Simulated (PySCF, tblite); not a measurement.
# C₆H₁₃AlO: geometry, infrared bands and NMR shifts

What infrared bands and NMR shifts should C₆H₁₃AlO (`C[C@@H]1CCC[C@H]1[O][AlH2]`) show?

The runs use tblite 0.8.0 and PySCF 2.14.0, with density-fitted response routines of our own; the level of theory stands in each step. All values are computed, except where a source is named. Atoms are numbered from 0 throughout.

### 1 Starting geometry

21 atoms, charge 0, multiplicity 1; geometry from: force field or distance geometry start.

Bonds of the start (Å): C0–C1 1.52, C1–C2 1.53, C2–C3 1.51, C3–C4 1.52, C4–C5 1.53, C5–O6 1.42, O6–Al7 1.87, C5–C1 1.53, C0–H8 1.11, C0–H9 1.10, C0–H10 1.11, C1–H11 1.11, C2–H12 1.12, C2–H13 1.11, C3–H14 1.12, C3–H15 1.11, C4–H16 1.11, C4–H17 1.12, C5–H18 1.13, Al7–H19 1.59, Al7–H20 1.59.

### 2 Optimising the geometry with GFN2-xTB

The job: settings as JSON, then the geometry in Å.

```
{"job": {"kind": "relax", "xc": "GFN2-xTB", "basis": "xTB"}, "charge": 0, "multiplicity": 1}
C     -0.738500     2.037500    -0.532500
C     -0.750400     0.517300    -0.421100
C     -1.791800    -0.001900     0.566100
C     -1.269900    -1.320100     1.081400
C      0.208800    -1.399300     0.718100
C      0.570500    -0.034400     0.119600
O      1.504900    -0.152200    -0.937600
Al     3.260200    -0.245100    -0.304200
H     -1.726400     2.384000    -0.910500
H      0.035600     2.362100    -1.241400
H     -0.557500     2.515900     0.451500
H     -0.952100     0.070000    -1.413600
H     -2.787300    -0.126900     0.066200
H     -1.921000     0.707500     1.411300
H     -1.396800    -1.374600     2.195600
H     -1.825000    -2.172400     0.638000
H      0.840200    -1.620800     1.602100
H      0.359600    -2.202600    -0.048700
H      0.935900     0.643300     0.943700
H      4.102300     1.090700    -0.089100
H      3.889900    -1.660900     0.058000
```

Started as:

```sh
$ OMP_NUM_THREADS=1 python probes_run.py task.json out
```

The driver reads the jobs from task.json and runs them one after another.

What it wrote:

```text
step      E/eV     max force
  0    -671.22451    3.200
  1    -671.50634    2.403
  2    -671.67994    1.236
  3    -671.72906    0.722
  4    -671.79179    0.400
  5    -671.80495    0.434
  6    -671.82031    0.407
  7    -671.83157    0.344
  8    -671.85181    0.367
  9    -671.86971    0.331
 10    -671.89110    0.382
 11    -671.91593    0.440
 12    -671.94648    0.508
 13    -671.98148    0.520
 14    -672.02242    0.528
 15    -672.06698    0.577
 16    -672.10765    0.523
 17    -672.13235    0.345
 18    -672.14627    0.327
 19    -672.15645    0.394
 20    -672.16947    0.325
 21    -672.18932    0.323
 22    -672.20658    0.356
 23    -672.22131    0.293
 24    -672.23552    0.275
 25    -672.24673    0.245
 26    -672.25413    0.201
 27    -672.25921    0.164
 28    -672.26313    0.140
 29    -672.26725    0.147
 30    -672.27174    0.173
 31    -672.27590    0.144
 32    -672.27986    0.141
 33    -672.28434    0.141
 34    -672.28992    0.153
 35    -672.29613    0.169
 36    -672.30191    0.151
 37    -672.30707    0.136
 38    -672.31248    0.165
 39    -672.31841    0.222
 40    -672.32452    0.184
 41    -672.33042    0.175
 42    -672.33620    0.164
 43    -672.34123    0.144
 44    -672.34583    0.176
 45    -672.34982    0.125
 46    -672.35386    0.225
 47    -672.35787    0.131
 48    -672.36172    0.156
 49    -672.36533    0.137
 50    -672.36936    0.144
 51    -672.37326    0.135
 52    -672.37611    0.118
 53    -672.37949    0.129
 54    -672.38221    0.091
 55    -672.38416    0.085
 56    -672.38553    0.070
 57    -672.38665    0.080
 58    -672.38755    0.061
 59    -672.38809    0.046
 60    -672.38836    0.032
 61    -672.38851    0.024
 62    -672.38863    0.020
 63    -672.38874    0.024
 64    -672.38885    0.025
 65    -672.38895    0.020
 66    -672.38905    0.025
 67    -672.38915    0.025
 68    -672.38927    0.024
 69    -672.38939    0.026
 70    -672.38949    0.025
 71    -672.38960    0.025
 72    -672.38971    0.023
 73    -672.38981    0.019
 74    -672.38988    0.015
 75    -672.38991    0.016
 76    -672.38994    0.014
 77    -672.38997    0.013
 78    -672.39001    0.015
 79    -672.39005    0.013
 80    -672.39009    0.015
 81    -672.39014    0.014
 82    -672.39019    0.013
 83    -672.39023    0.013
 84    -672.39026    0.013
 85    -672.39030    0.013
 86    -672.39033    0.014
 87    -672.39037    0.014
 88    -672.39040    0.011
 89    -672.39042    0.010
 90    -672.39044    0.010
```

Hardware: 1 thread of Arm Neoverse N1, shared host.

Along the way: (not every step is listed)

```
step  energy from step 0 (eV)  largest force (eV/Å)
   0                   0.0000                3.1996
   1                  -0.2818                2.4028
   2                  -0.4554                1.2363
   3                  -0.5045                0.7222
   4                  -0.5673                0.4002
   5                  -0.5804                0.4343
   6                  -0.5958                0.4072
   7                  -0.6071                0.3444
   8                  -0.6273                0.3673
  15                  -0.8425                0.5770
  22                  -0.9821                0.3559
  29                  -1.0427                0.1465
  36                  -1.0774                0.1511
  43                  -1.1167                0.1442
  50                  -1.1449                0.1441
  57                  -1.1621                0.0804
  64                  -1.1643                0.0254
  71                  -1.1651                0.0248
  78                  -1.1655                0.0147
  85                  -1.1658                0.0132
  86                  -1.1658                0.0142
  87                  -1.1659                0.0138
  88                  -1.1659                0.0114
  89                  -1.1659                0.0100
  90                  -1.1659                0.0099
```

Distances of close pairs at the start and the end, largest changes first:

```csv
bond,before (Å),after (Å),change (Å)
O6–Al7,1.868,1.639,-0.230
Al7–H19,1.594,1.534,-0.060
Al7–H20,1.591,1.534,-0.057
C3–H14,1.123,1.090,-0.033
C2–H12,1.121,1.089,-0.032
C2–C3,1.508,1.541,+0.032
C5–H18,1.128,1.098,-0.030
C4–H17,1.121,1.091,-0.030
```

The end geometry stands in the next job.

### 3 Vibrational analysis with GFN2-xTB

The job: settings as JSON, then the geometry in Å.

```
{"job": {"kind": "ir", "xc": "GFN2-xTB", "basis": "xTB"}, "charge": 0, "multiplicity": 1}
C     -0.508188     1.968202    -0.495933
C     -0.556579     0.464798    -0.276581
C     -1.844100    -0.034733     0.383248
C     -1.474590    -1.355439     1.085194
C      0.056947    -1.451355     1.038786
C      0.538513    -0.043155     0.673489
O      1.801492    -0.038052     0.086469
Al     3.225301    -0.040887    -0.724903
H     -1.269825     2.275798    -1.208699
H      0.469081     2.251167    -0.884923
H     -0.676130     2.497675     0.440028
H     -0.407498    -0.043596    -1.236258
H     -2.642398    -0.167391    -0.345173
H     -2.180568     0.699360     1.116583
H     -1.832313    -1.353506     2.114501
H     -1.927279    -2.208678     0.582023
H      0.486297    -1.796039     1.977950
H      0.382562    -2.128802     0.247842
H      0.567479     0.591551     1.569227
H      3.835258     1.292624    -1.174702
H      3.947617    -1.362598    -1.015304
```

What it wrote:

```text
mode    cm-1     km/mol
  1     -31.1      0.02
  2      30.4      0.02
  3      76.6      0.05
  4      88.8      0.05
  5     158.4      0.53
  6     220.7      0.28
  7     266.3      0.63
  8     368.6      0.18
  9     385.0      3.12
 10     408.3     58.82
 11     440.8      4.28
 12     524.9      0.43
 13     601.9    179.21
 14     613.9      2.30
 15     739.3     22.35
 16     803.8      6.72
 17     832.6    156.45
 18     877.7    122.01
 19     919.4      2.45
 20     947.9      1.15
 21     983.4      2.45
 22    1003.6      3.67
 23    1036.4      1.52
 24    1093.9      2.81
 25    1098.8      1.42
 26    1142.5      1.03
 27    1161.5      1.93
 28    1180.7     17.04
 29    1192.3      9.83
 30    1225.9     14.39
 31    1234.0    198.76
 32    1258.6      3.99
 33    1279.4     16.11
 34    1286.8      0.85
 35    1306.2      2.02
 36    1308.5      0.16
 37    1330.7      5.78
 38    1352.8      5.25
 39    1408.5      3.58
 40    1481.1      0.24
 41    1490.1      1.54
 42    1496.1      2.99
 43    1496.6      1.96
 44    1509.4      1.22
 45    1827.6    513.05
 46    1844.8     61.53
 47    2884.4     42.75
 48    2924.6     46.20
 49    2977.9     11.19
 50    2984.8      1.09
 51    3001.1     84.98
 52    3005.4      9.98
 53    3012.7     68.05
 54    3014.8      8.75
 55    3016.0     72.12
 56    3026.2     52.47
 57    3035.3     39.13
```

Which atoms move in the most intense modes:

| cm⁻¹ | km/mol | atoms |
| --- | --- | --- |
| 602 | 179.2 | H20 42 %, H19 41 %, Al7 14 % |
| 833 | 156.4 | H19 25 %, H20 25 % |
| 878 | 122.0 | C5 19 %, Al7 15 %, H19 11 %, H20 10 % |
| 1234 | 198.8 | O6 46 %, C5 28 % |
| 1828 | 513.0 | H19 48 %, H20 46 % |
| 3001 | 85.0 | H14 43 %, H17 21 %, H13 17 % |
| 3013 | 68.0 | H16 58 %, H12 25 % |
| 3016 | 72.1 | H9 46 %, H12 19 %, H15 16 % |

### 4 Nuclear shieldings: PBE0/pcSseg-1

Settings changed since step 3:

```diff
@@ -1,2 +1,2 @@
-{"job": {"kind": "ir", "xc": "GFN2-xTB", "basis": "xTB"}, "charge": 0, "multiplicity": 1}
+{"job": {"kind": "nmr", "xc": "PBE0", "basis": "pcSseg-1"}, "charge": 0, "multiplicity": 1}
 C     -0.508188     1.968202    -0.495933
```

With the program's defaults for keys left out, this is: GIAO PBE0/pcSseg-1 NMR shielding, non-relativistic, gas phase.

What it wrote:

```text
coarse grid: 17288 points
cycle   1  E = -553.4284946273  dE =  8.510e-01  |g| = 7.940e-01  |ddm| = 4.001e+00
cycle   2  E = -553.1744008872  dE =  2.541e-01  |g| = 1.376e+00  |ddm| = 1.697e+00
cycle   3  E = -553.5492365144  dE = -3.748e-01  |g| = 1.733e-01  |ddm| = 1.259e+00
cycle   4  E = -553.5550787740  dE = -5.842e-03  |g| = 5.830e-02  |ddm| = 1.848e-01
cycle   5  E = -553.5558938524  dE = -8.151e-04  |g| = 8.913e-03  |ddm| = 5.625e-02
cycle   6  E = -553.5559088626  dE = -1.501e-05  |g| = 3.912e-03  |ddm| = 1.176e-02
cycle   7  E = -553.5559124211  dE = -3.558e-06  |g| = 4.841e-04  |ddm| = 3.561e-03
final grid: 160184 points
cycle   8  E = -553.6163094998  dE = -4.817e-05  |g| = 1.183e-02  |ddm| = 3.654e-02
cycle   9  E = -553.6162789437  dE =  3.056e-05  |g| = 1.742e-02  |ddm| = 2.173e-02
cycle  10  E = -553.6163381854  dE = -5.924e-05  |g| = 1.801e-03  |ddm| = 1.349e-02
cycle  11  E = -553.6163388564  dE = -6.709e-07  |g| = 2.901e-04  |ddm| = 1.641e-03
cycle  12  E = -553.6163388735  dE = -1.715e-08  |g| = 8.680e-05  |ddm| = 3.721e-04
cycle  13  E = -553.6163388750  dE = -1.501e-09  |g| = 3.015e-05  |ddm| = 1.012e-04
cycle  14  E = -553.6163388752  dE = -2.133e-10  |g| = 3.457e-06  |ddm| = 2.655e-05
converged SCF energy = -553.6163388752

GIAO shielding tensors (ppm)
atom      isotropic    diamagn.    paramagn.     s11        s22        s33       span
  0 C      167.263     245.664     -78.401    149.344    165.410    187.036     37.692
  1 C      137.071     247.530    -110.459    115.642    135.594    159.976     44.334
  2 C      153.612     248.349     -94.737    123.352    157.846    179.639     56.287
  3 C      165.808     247.880     -82.071    140.464    175.690    181.271     40.807
  4 C      147.740     248.510    -100.771    116.081    152.108    175.030     58.949
  5 C       99.844     242.431    -142.587     67.080     97.823    134.629     67.549
  6 O      224.743     400.015    -175.273    153.259    195.333    325.636    172.376
  7 Al     399.757     796.023    -396.266    334.315    389.350    475.607    141.292
  8 H       30.421      29.268       1.153     25.794     27.837     37.633     11.839
  9 H       29.992      30.170      -0.178     24.934     29.121     35.920     10.986
 10 H       31.129      30.332       0.797     27.422     28.837     37.129      9.707
 11 H       30.320      33.388      -3.067     28.031     29.592     33.338      5.307
 12 H       29.788      30.512      -0.724     25.172     28.092     36.101     10.930
 13 H       30.473      31.432      -0.958     25.512     30.002     35.906     10.394
 14 H       30.036      29.259       0.776     24.912     27.863     37.332     12.420
 15 H       29.868      29.374       0.493     24.957     27.672     36.973     12.016
 16 H       29.520      30.106      -0.586     25.316     27.866     35.376     10.060
 17 H       29.973      31.408      -1.435     25.870     29.215     34.834      8.964
 18 H       27.609      31.528      -3.919     24.998     28.393     29.435      4.436
 19 H       27.285      29.482      -2.197     23.340     25.542     32.973      9.633
 20 H       27.350      29.422      -2.071     23.438     25.386     33.227      9.789
```

It took 66 s on 1 thread of Arm Neoverse N1, shared host; peak memory 1 GiB.

The references, computed at this level on geometries of the same kind, shield at (ppm): ¹H TMS 31.72, ¹³C TMS 186.9, ¹⁷O H2O 336.1, ²⁷Al AlH4- 490.0. Their shielding less the atom's gives the shift. The references are single molecules in the gas phase, so shifts against H2O, NH3, PH3, H3PO4 or CFCl3 are not on the usual liquid scales and can be off by tens of ppm. Shifts against hydride references such as AlH4− lie on their own scale. Atoms listed in one row are averaged.

```csv
atoms,environment,σ (ppm),δ (ppm)
C5,sp3 CH bonded to O,99.8,87.1
C1,sp3 CH in a ring,137.1,49.9
C4,sp3 CH2 in a ring,147.7,39.2
C2,sp3 CH2 in a ring,153.6,33.3
C3,sp3 CH2 in a ring,165.8,21.1
C0,methyl carbon,167.3,19.7
"H19, H20",hydrogen on an aluminium bonded to O,27.32,4.40
H18,hydrogen on an sp3 CH bonded to O,27.61,4.11
H16,hydrogen on an sp3 CH2 in a ring,29.52,2.20
H12,hydrogen on an sp3 CH2 in a ring,29.79,1.93
H15,hydrogen on an sp3 CH2 in a ring,29.87,1.85
H17,hydrogen on an sp3 CH2 in a ring,29.97,1.74
H14,hydrogen on an sp3 CH2 in a ring,30.04,1.68
H11,hydrogen on an sp3 CH in a ring,30.32,1.40
H13,hydrogen on an sp3 CH2 in a ring,30.47,1.24
"H8, H9, H10",hydrogen on a methyl carbon,30.51,1.20
O6,"oxygen bonded to C, Al",224.7,111.3
Al7,"aluminium bonded to O, 2 H",399.8,90.2
```

The run also stored atomic charges by several schemes (e):

```
atoms  Mulliken    IAO  Hirshfeld  ESP fit
   C0     -0.18  -0.42      -0.12    -0.61
   C1     -0.38  -0.11      -0.03     0.29
   C2     -0.16  -0.27      -0.07    -0.26
   C3     -0.22  -0.27      -0.07    -0.08
   C4     -0.18  -0.28      -0.08    -0.22
   C5      0.22   0.11       0.05     0.45
   O6     -0.76  -0.65      -0.29    -0.70
  Al7      0.92   0.89       0.55     1.04
```

Mayer bond orders: C0–C1 1.05, C1–C2 1.00, C2–C3 1.03, C3–C4 1.04, C4–C5 1.02, C5–O6 0.81, O6–Al7 0.95, C5–C1 0.96.

Ring of atoms C1, C2, C3, C4, C5: NICS(0) -5.0, NICS(1) -3.6, NICS(1)zz -1.6 ppm (means of both faces).

### 5 What came out

| quantity | value |
| --- | --- |
| strongest single infrared mode (GFN2-xTB) | 1828 cm⁻¹, 513 km/mol |
| zero-point energy (GFN2-xTB) | 109.0 kcal/mol |
| ¹³C shifts against TMS (PBE0/pcSseg-1) | 87.1, 49.9, 39.2, 33.3, 21.1, 19.7 ppm |
| ¹H shifts against TMS (PBE0/pcSseg-1, means over atoms taken as alike) | 4.40, 4.11, 2.20, 1.93, 1.85, 1.74, 1.68, 1.40, 1.24, 1.20 ppm |
| ¹⁷O shifts against H2O (PBE0/pcSseg-1) | 111.3 ppm |
| ²⁷Al shifts against AlH4- (PBE0/pcSseg-1) | 90.2 ppm |

**Reading.** Relaxing lowered the energy by 1.166 eV in 90 steps; the close pair that moved most is O6–Al7, from 1.868 to 1.639 Å. The lowest mode is imaginary (31i cm⁻¹), so the xTB geometry is not a minimum. The strongest single mode, at 1828 cm⁻¹, moves mainly H19 and H20. GFN2-xTB is a fitted tight-binding method: band positions and strengths are rough. Its intensities can rank the bands wrongly. At PBE0/pcSseg-1: The largest span, 172 ppm, is at O6, where the paramagnetic term is -175 ppm.
